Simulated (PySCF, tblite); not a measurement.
# C₄H₇FGeO₃: geometry, infrared bands and NMR shifts

What infrared bands and NMR shifts should C₄H₇FGeO₃ (`O=C[C@@H]1CC[O][Ge@H]([F])[O]1`) show?

The runs use tblite 0.8.0 and PySCF 2.14.0, with density-fitted response routines of our own; the level of theory stands in each step. All values are computed, except where a source is named. Atoms are numbered from 0 throughout.

## Step 1: The starting structure

16 atoms, charge 0, multiplicity 1; geometry from: force field or distance geometry start.

Bonds of the start (Å): O0–C1 1.21, C1–C2 1.51, C2–C3 1.56, C3–C4 1.54, C4–O5 1.41, O5–Ge6 1.79, Ge6–F7 1.76, Ge6–O8 1.80, O8–C2 1.41, C1–H9 1.10, C2–H10 1.11, C3–H11 1.11, C3–H12 1.09, C4–H13 1.11, C4–H14 1.11, Ge6–H15 1.57.

## Step 2: Geometry optimisation with GFN2-xTB

Job settings and geometry (Å):

```
{"job": {"kind": "relax", "xc": "GFN2-xTB", "basis": "xTB"}, "charge": 0, "multiplicity": 1}
O     -2.236200    -1.283300    -1.614200
C     -2.051800    -1.128100    -0.427100
C     -0.730600    -0.590200     0.082900
C     -0.560200     0.875800    -0.423300
C      0.664400     1.524400     0.254800
O      1.876600     0.958600    -0.186200
Ge     1.858300    -0.783200     0.246000
F      3.201100    -1.607000    -0.528900
O      0.301300    -1.438000    -0.366000
H     -2.827400    -1.408000     0.294300
H     -0.789900    -0.600600     1.191800
H     -1.465100     1.460200    -0.148900
H     -0.444900     0.888800    -1.510300
H      0.677000     2.599600    -0.036300
H      0.581600     1.498500     1.359800
H      1.938100    -0.958300     1.800300
```

Started as:

```console
$ OMP_NUM_THREADS=1 python probes_run.py task.json out
```

This one command runs all jobs of the session in turn.

Log:

```text
step      E/eV     max force
  0    -844.29523    2.148
  1    -844.36285    2.592
  2    -844.42929    0.626
  3    -844.46513    0.479
  4    -844.48823    0.299
  5    -844.49543    0.284
  6    -844.50570    0.313
  7    -844.51285    0.292
  8    -844.52153    0.230
  9    -844.52901    0.205
 10    -844.53828    0.248
 11    -844.54997    0.297
 12    -844.56540    0.301
 13    -844.58239    0.300
 14    -844.59854    0.310
 15    -844.61217    0.272
 16    -844.62326    0.255
 17    -844.63304    0.232
 18    -844.64101    0.202
 19    -844.64818    0.216
 20    -844.65587    0.248
 21    -844.66355    0.227
 22    -844.67023    0.222
 23    -844.67613    0.244
 24    -844.68269    0.253
 25    -844.69024    0.380
 26    -844.69947    0.286
 27    -844.70835    0.168
 28    -844.71492    0.155
 29    -844.71760    0.152
 30    -844.72239    0.140
 31    -844.72526    0.131
 32    -844.72771    0.135
 33    -844.72969    0.125
 34    -844.73180    0.111
 35    -844.73347    0.125
 36    -844.73489    0.115
 37    -844.73654    0.112
 38    -844.74003    0.142
 39    -844.74273    0.155
 40    -844.74571    0.113
 41    -844.74739    0.102
 42    -844.74844    0.076
 43    -844.74935    0.076
 44    -844.75044    0.087
 45    -844.75166    0.106
 46    -844.75294    0.108
 47    -844.75420    0.139
 48    -844.75558    0.086
 49    -844.75730    0.065
 50    -844.75803    0.079
 51    -844.75897    0.067
 52    -844.75967    0.065
 53    -844.76045    0.062
 54    -844.76117    0.072
 55    -844.76178    0.059
 56    -844.76222    0.048
 57    -844.76264    0.048
 58    -844.76315    0.072
 59    -844.76381    0.082
 60    -844.76455    0.061
 61    -844.76527    0.078
 62    -844.76603    0.084
 63    -844.76711    0.133
 64    -844.76869    0.165
 65    -844.77061    0.140
 66    -844.77269    0.122
 67    -844.77510    0.120
 68    -844.77805    0.197
 69    -844.77939    0.306
 70    -844.78479    0.251
 71    -844.78822    0.144
 72    -844.79203    0.370
 73    -844.79362    0.175
 74    -844.79591    0.120
 75    -844.80059    0.367
 76    -844.80504    0.269
 77    -844.81460    0.217
 78    -844.82473    0.235
 79    -844.81775    1.219
 80    -844.83303    0.645
 81    -844.83825    0.154
 82    -844.84292    0.135
 83    -844.84709    0.680
 84    -844.85167    0.206
 85    -844.85311    0.107
 86    -844.85564    0.188
 87    -844.85763    0.198
 88    -844.86204    0.187
 89    -844.86460    0.162
 90    -844.86787    0.238
 91    -844.87031    0.117
 92    -844.86956    0.629
 93    -844.87284    0.156
 94    -844.87377    0.129
 95    -844.87773    0.148
 96    -844.87914    0.122
 97    -844.88148    0.131
 98    -844.88317    0.109
 99    -844.88553    0.201
100    -844.88701    0.317
101    -844.88742    0.420
102    -844.88997    0.083
103    -844.89080    0.070
104    -844.89329    0.233
105    -844.89481    0.137
106    -844.89879    0.239
107    -844.90162    0.158
108    -844.90188    0.564
109    -844.90538    0.259
110    -844.90751    0.145
111    -844.91125    0.158
112    -844.91312    0.273
113    -844.91500    0.178
114    -844.91672    0.240
115    -844.91895    0.114
116    -844.92062    0.391
117    -844.92360    0.102
118    -844.92564    0.108
119    -844.92743    0.102
120    -844.92997    0.120
121    -844.93305    0.140
122    -844.93430    0.505
123    -844.93569    0.206
124    -844.93772    0.070
125    -844.93858    0.134
126    -844.94025    0.259
127    -844.94134    0.085
128    -844.94246    0.077
129    -844.94300    0.112
130    -844.94331    0.085
131    -844.94360    0.096
132    -844.94380    0.036
133    -844.94396    0.021
134    -844.94405    0.013
135    -844.94408    0.013
136    -844.94412    0.013
137    -844.94414    0.012
138    -844.94416    0.012
139    -844.94418    0.010
140    -844.94419    0.014
141    -844.94421    0.016
142    -844.94423    0.014
143    -844.94424    0.010
144    -844.94425    0.011
145    -844.94426    0.012
146    -844.94427    0.011
147    -844.94427    0.010
```

Relaxation path: (not every step is listed)

| step | energy from step 0 (eV) | largest force (eV/Å) |
| --- | --- | --- |
| 0 | 0.0000 | 2.1475 |
| 1 | -0.0676 | 2.5924 |
| 2 | -0.1341 | 0.6257 |
| 3 | -0.1699 | 0.4792 |
| 4 | -0.1930 | 0.2986 |
| 5 | -0.2002 | 0.2836 |
| 6 | -0.2105 | 0.3126 |
| 7 | -0.2176 | 0.2918 |
| 8 | -0.2263 | 0.2303 |
| 21 | -0.3683 | 0.2266 |
| 34 | -0.4366 | 0.1113 |
| 47 | -0.4590 | 0.1394 |
| 60 | -0.4693 | 0.0606 |
| 73 | -0.4984 | 0.1755 |
| 86 | -0.5604 | 0.1879 |
| 99 | -0.5903 | 0.2011 |
| 112 | -0.6179 | 0.2732 |
| 125 | -0.6434 | 0.1335 |
| 138 | -0.6489 | 0.0118 |
| 142 | -0.6490 | 0.0142 |
| 143 | -0.6490 | 0.0102 |
| 144 | -0.6490 | 0.0114 |
| 145 | -0.6490 | 0.0118 |
| 146 | -0.6490 | 0.0114 |
| 147 | -0.6490 | 0.0095 |

Close pairs (by a distance rule), those that changed most:

| bond | before (Å) | after (Å) | change (Å) |
| --- | --- | --- | --- |
| Ge6–H15 | 1.566 | 1.483 | -0.083 |
| O5–Ge6 | 1.795 | 1.740 | -0.055 |
| Ge6–O8 | 1.797 | 1.744 | -0.053 |
| C2–C3 | 1.560 | 1.536 | -0.024 |
| Ge6–F7 | 1.756 | 1.734 | -0.022 |
| C3–H11 | 1.112 | 1.090 | -0.022 |
| C4–H13 | 1.114 | 1.094 | -0.020 |
| C3–C4 | 1.543 | 1.525 | -0.018 |

The end geometry stands in the next job.

## Step 3: Vibrational analysis with GFN2-xTB

Job settings and geometry (Å):

```
{"job": {"kind": "ir", "xc": "GFN2-xTB", "basis": "xTB"}, "charge": 0, "multiplicity": 1}
O     -3.064572    -0.678030    -0.736152
C     -1.978651    -1.134472    -0.528318
C     -0.894827    -0.428133     0.262258
C     -0.468608     0.827239    -0.513422
C      0.619844     1.593714     0.229879
O      1.841081     0.866104     0.334137
Ge     1.838615    -0.862693     0.531372
F      2.603874    -1.543228    -0.867399
O      0.162721    -1.342937     0.493771
H     -1.657117    -2.117323    -0.915808
H     -1.319305    -0.122545     1.229550
H     -1.342593     1.462913    -0.655987
H     -0.076393     0.518457    -1.486464
H      0.869688     2.510322    -0.313169
H      0.271797     1.864673     1.233144
H      2.586848    -1.405117     1.691197
```

Log:

```text
mode    cm-1     km/mol
  1      32.9      2.95
  2      51.2     12.66
  3      70.7      8.48
  4     157.8      6.85
  5     188.9      3.80
  6     209.1     41.15
  7     224.1      1.00
  8     283.2     35.25
  9     319.9      5.03
 10     413.8     19.37
 11     445.0      6.33
 12     483.0    119.54
 13     502.0     62.77
 14     558.0    197.24
 15     575.0     12.61
 16     619.2     51.93
 17     628.8     34.26
 18     826.2      6.50
 19     894.3     41.19
 20     917.9     14.77
 21     958.1      5.00
 22    1038.7     68.97
 23    1072.5      2.13
 24    1085.6    101.60
 25    1105.9    137.90
 26    1167.2      4.81
 27    1207.3     12.89
 28    1230.5      0.55
 29    1268.3     15.36
 30    1312.4      8.85
 31    1325.7      7.66
 32    1337.3     16.71
 33    1438.0      6.80
 34    1473.7      0.81
 35    1797.4    261.85
 36    2054.0    161.73
 37    2807.2     64.48
 38    2866.8     27.81
 39    2910.6     37.64
 40    2941.7     29.80
 41    2965.3     23.13
 42    3004.8     11.73
```

The strongest bands and the atoms that carry them (share of the mass-weighted mode):

| cm⁻¹ | km/mol | atoms |
| --- | --- | --- |
| 483 | 119.5 | F7 66 %, Ge6 19 % |
| 558 | 197.2 | H15 55 %, O5 20 %, Ge6 11 % |
| 1039 | 69.0 | C2 39 %, C1 31 %, H10 11 % |
| 1086 | 101.6 | C4 25 %, C2 17 %, C3 13 %, O5 12 % |
| 1106 | 137.9 | C2 45 %, O8 15 %, C3 13 % |
| 1797 | 261.9 | C1 59 %, O0 40 % |
| 2054 | 161.7 | H15 99 % |
| 2807 | 64.5 | H9 93 % |

## Step 4: NMR shieldings: PBE0/pcSseg-1

Same as in step 3 but for these lines:

```diff
@@ -1,2 +1,2 @@
-{"job": {"kind": "ir", "xc": "GFN2-xTB", "basis": "xTB"}, "charge": 0, "multiplicity": 1}
+{"job": {"kind": "nmr", "xc": "PBE0", "basis": "pcSseg-1"}, "charge": 0, "multiplicity": 1}
 O     -3.064572    -0.678030    -0.736152
```

With the program's defaults for keys left out, this is: GIAO PBE0/pcSseg-1 NMR shielding, non-relativistic, gas phase.

Log:

```text
coarse grid: 66280 points
cycle   1  E = -2557.8352350383  dE =  8.095e-01  |g| = 1.542e+00  |ddm| = 3.845e+00
cycle   2  E = -2557.1369917256  dE =  6.982e-01  |g| = 2.507e+00  |ddm| = 2.725e+00
cycle   3  E = -2558.1436339763  dE = -1.007e+00  |g| = 3.574e-01  |ddm| = 2.062e+00
cycle   4  E = -2558.1627863735  dE = -1.915e-02  |g| = 1.562e-01  |ddm| = 3.300e-01
cycle   5  E = -2558.1665785096  dE = -3.792e-03  |g| = 3.796e-02  |ddm| = 1.237e-01
cycle   6  E = -2558.1668033970  dE = -2.249e-04  |g| = 7.182e-03  |ddm| = 2.894e-02
cycle   7  E = -2558.1668116641  dE = -8.267e-06  |g| = 1.577e-03  |ddm| = 6.523e-03
final grid: 140704 points
cycle   8  E = -2558.1669558832  dE =  5.945e-07  |g| = 2.541e-03  |ddm| = 4.239e-03
cycle   9  E = -2558.1669531524  dE =  2.731e-06  |g| = 4.650e-03  |ddm| = 5.049e-03
cycle  10  E = -2558.1669570459  dE = -3.894e-06  |g| = 4.497e-04  |ddm| = 3.328e-03
cycle  11  E = -2558.1669570853  dE = -3.943e-08  |g| = 6.514e-05  |ddm| = 2.958e-04
cycle  12  E = -2558.1669570860  dE = -7.158e-10  |g| = 1.387e-05  |ddm| = 5.957e-05
converged SCF energy = -2558.1669570860

GIAO shielding tensors (ppm)
atom      isotropic    diamagn.    paramagn.     s11        s22        s33       span
  0 O     -353.521     396.357    -749.877   -998.792   -436.417    374.646   1373.439
  1 C      -27.591     248.785    -276.376   -110.151    -43.601     70.979    181.130
  2 C      101.762     246.835    -145.073     91.035     94.825    119.424     28.389
  3 C      148.954     253.843    -104.889    135.278    149.046    162.539     27.261
  4 C      115.218     242.833    -127.616     89.383    101.045    155.224     65.841
  5 O      272.144     401.856    -129.712    222.474    289.230    304.729     82.256
  6 Ge    1362.901    2756.130   -1393.228   1313.291   1355.899   1419.514    106.223
  7 F      314.538     477.208    -162.670    253.599    291.430    398.584    144.984
  8 O      264.701     403.897    -139.196    223.680    271.535    298.887     75.207
  9 H       21.547      28.141      -6.594     18.408     20.824     25.409      7.002
 10 H       27.193      31.241      -4.048     22.526     26.408     32.644     10.118
 11 H       29.941      31.952      -2.011     25.351     27.787     36.684     11.333
 12 H       29.557      32.809      -3.252     27.361     28.028     33.283      5.922
 13 H       27.046      28.455      -1.408     21.572     26.367     33.201     11.629
 14 H       27.143      29.968      -2.825     22.519     25.912     32.998     10.478
 15 H       26.233      27.195      -0.962     18.942     20.259     39.497     20.556
```

Wall time 39 s (1 thread of Arm Neoverse V1, shared host); peak memory 0.96 GiB.

Shifts follow as δ = σ(reference) − σ, with reference shieldings (ppm) from runs at the same level and on the same kind of geometry: 1H TMS 31.72, 13C TMS 186.9, 19F CFCl3 170.9, 17O H2O 336.1, 73Ge GeMe4 1331. The references are single molecules in the gas phase, so shifts against H2O, NH3, PH3, H3PO4 or CFCl3 are not on the usual liquid scales and can be off by tens of ppm.

| atoms | environment | σ (ppm) | δ (ppm) |
| --- | --- | --- | --- |
| C1 | aldehyde carbonyl carbon | -27.6 | 214.5 |
| C2 | sp3 CH bonded to O, α to a carbonyl | 101.8 | 85.2 |
| C4 | sp3 CH2 bonded to O | 115.2 | 71.7 |
| C3 | sp3 CH2 in a ring | 149.0 | 38.0 |
| H9 | hydrogen on an aldehyde carbonyl carbon | 21.55 | 10.17 |
| H15 | hydrogen on a germanium bonded to F, 2 O, in a 6-membered ring | 26.23 | 5.48 |
| H13 | hydrogen on an sp3 CH2 bonded to O | 27.05 | 4.67 |
| H14 | hydrogen on an sp3 CH2 bonded to O | 27.14 | 4.57 |
| H10 | hydrogen on an sp3 CH bonded to O, α to a carbonyl | 27.19 | 4.52 |
| H12 | hydrogen on an sp3 CH2 in a ring | 29.56 | 2.16 |
| H11 | hydrogen on an sp3 CH2 in a ring | 29.94 | 1.78 |
| O0 | aldehyde oxygen | -353.5 | 689.6 |
| O8 | oxygen bonded to C, Ge, in a 6-membered ring | 264.7 | 71.4 |
| O5 | oxygen bonded to C, Ge, in a 6-membered ring | 272.1 | 63.9 |
| Ge6 | germanium bonded to F, 2 O, H, in a 6-membered ring | 1363 | -32 |
| F7 | fluorine bonded to Ge | 314.5 | -143.6 |

Charges from the same density, by scheme (e):

| atoms | Mulliken | IAO | Hirshfeld | ESP fit |
| --- | --- | --- | --- | --- |
| O0 | -0.35 | -0.38 | -0.22 | -0.43 |
| C1 | 0.27 | 0.27 | 0.14 | 0.33 |
| C2 | 0.07 | 0.04 | 0.03 | 0.33 |
| C3 | -0.30 | -0.29 | -0.08 | -0.32 |
| C4 | 0.14 | -0.05 | 0.01 | 0.16 |
| O5 | -0.72 | -0.62 | -0.25 | -0.54 |
| Ge6 | 1.35 | 1.42 | 0.60 | 1.06 |
| F7 | -0.49 | -0.53 | -0.25 | -0.37 |
| O8 | -0.73 | -0.63 | -0.24 | -0.62 |

Mayer bond orders: O0–C1 2.04, C1–C2 0.94, C2–C3 1.00, C3–C4 1.05, C4–O5 0.87, O5–Ge6 0.87, Ge6–F7 0.83, Ge6–O8 0.82, O8–C2 0.84.

Ring of atoms C2, C3, C4, O5, Ge6, O8: NICS(0) -1.9, NICS(1) -1.2, NICS(1)zz 4.2 ppm (means of both faces).

## Step 5: Outcome

| quantity | value |
| --- | --- |
| strongest single infrared mode (GFN2-xTB) | 1797 cm⁻¹, 262 km/mol |
| zero-point energy (GFN2-xTB) | 66.9 kcal/mol |
| 13C shifts against TMS (PBE0/pcSseg-1) | 214.5, 85.2, 71.7, 38.0 ppm |
| 1H shifts against TMS (PBE0/pcSseg-1) | 10.17, 5.48, 4.67, 4.57, 4.52, 2.16, 1.78 ppm |
| 17O shifts against H2O (PBE0/pcSseg-1) | 689.6, 71.4, 63.9 ppm |
| 73Ge shifts against GeMe4 (PBE0/pcSseg-1) | -32 ppm |
| 19F shifts against CFCl3 (PBE0/pcSseg-1) | -143.6 ppm |

**Reading.** Over 147 steps the energy fell by 0.649 eV; of the close pairs, Ge6–H15 changed most, 1.566 to 1.483 Å. No mode is imaginary among the 42: a minimum at this level. The strongest single mode, at 1797 cm⁻¹, moves mainly C1 and O0. Unscaled tight-binding wavenumbers are off by several per cent, some by more. Its intensities can rank the bands wrongly. The most deshielded carbon is C1 (aldehyde carbonyl carbon), at 214.5 ppm: the double bond to the heteroatom, with no lone-pair donor beside it, deshields it most. The most deshielded hydrogen is H9 (hydrogen on an aldehyde carbonyl carbon), at 10.17 ppm: the C=O anisotropy and electron withdrawal place aldehyde protons far downfield. At PBE0/pcSseg-1: The largest span, 1373 ppm, is at O0, where the paramagnetic term is -750 ppm. Spin-orbit coupling is left out, which matters for shieldings and couplings at and beside the heavy atoms.
